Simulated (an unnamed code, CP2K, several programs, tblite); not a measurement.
Energy against volume for KMgI3 in the cubic perovskite structure, at fixed shape and fractional coordinates, computed by several methods (PBE and r2SCAN, where shown, with plane waves in the unnamed code); the cell shown is that of r2SCAN. The symmetry is Pm-3m (No. 221, cubic); conventional cell a = 5.814 Å, 39.30 Å³ an atom. K is surrounded by 12 I at 4.11 Å; Mg is surrounded by 6 I at 2.91 Å; I is surrounded by 2 Mg at 2.91 Å and 4 K at 4.11 Å. Simulation only: spin-unpolarised, and no claim that this is the phase found in nature. Energies count from each curve's lowest point; fits are third-order Birch-Murnaghan.

```
K Mg I
1.0
     5.81386    0.00000    0.00000
     0.00000    5.81386    0.00000
     0.00000    0.00000    5.81386
K Mg I
1 1 3
Direct
  0.00000 0.00000 0.00000
  0.50000 0.50000 0.50000
  0.50000 0.50000 0.00000
  0.50000 0.00000 0.50000
  0.00000 0.50000 0.50000
```

r2SCAN, on the shape of its own relaxed cell:

| V (Å³/atom) | E (meV/atom) |
| --- | --- |
| 36.945 | 10.50 |
| 38.124 | 2.50 |
| 39.303 | 0.00 |
| 40.482 | 2.16 |
| 41.661 | 8.26 |

V₀ = 39.31 Å³ an atom and B₀ = 21 GPa.

PBE/SZV (CP2K), on the shape of the cell shown:

| V (Å³/atom) | E (meV/atom) |
| --- | --- |
| 34.586 | 211.33 |
| 36.945 | 117.17 |
| 39.303 | 54.03 |
| 41.661 | 16.43 |
| 44.019 | 0.00 |

This method gives a far smaller gap than DFT in a full basis, or none.
The lowest point is an end point, so the minimum isn't bracketed.

GFN2-xTB (tblite), on the shape of the cell shown, as a cluster of 40 atoms at the zone centre:
```csv
V (Å³/atom),E (meV/atom)
34.586,208.81
36.945,104.30
39.303,48.10
41.661,14.95
44.019,0.00
```
The lowest point is an end point, so the minimum isn't bracketed.

Question: PBE, on the shape of its own relaxed cell, gives
```csv
V (Å³/atom),E (meV/atom)
37.683,9.90
38.886,2.42
40.088,0.00
41.291,1.88
42.494,7.39
```
What equilibrium volume and bulk modulus follow?

Answer: V₀ = 40.13 Å³ an atom and B₀ = 19 GPa.

GFN1-xTB (tblite), on the shape of the cell shown, as a cluster of 40 atoms at the zone centre:
```
V (Å³/atom)  E (meV/atom)
     34.586         35.72
     36.945          2.25
     39.303          0.00
     41.661         18.72
     44.019         51.66
```
This method gives a far smaller gap than DFT in a full basis, or none.
V₀ = 38.30 Å³ an atom and B₀ = 27 GPa.

No spin-orbit coupling is included; it can move band edges with weight on the heavy atoms by tenths of an eV.

Wall-clock times, where recorded: PBE single point in the unnamed code (5 runs, 5 atoms), 2.4 to 2.5 s each on 2 threads; r2SCAN single point in the unnamed code (5 runs, 5 atoms), 6.1 to 6.5 s each on 2 threads. They ran on Arm Neoverse V1. The hosts were shared, so the times are rough. The unnamed code was a development build.
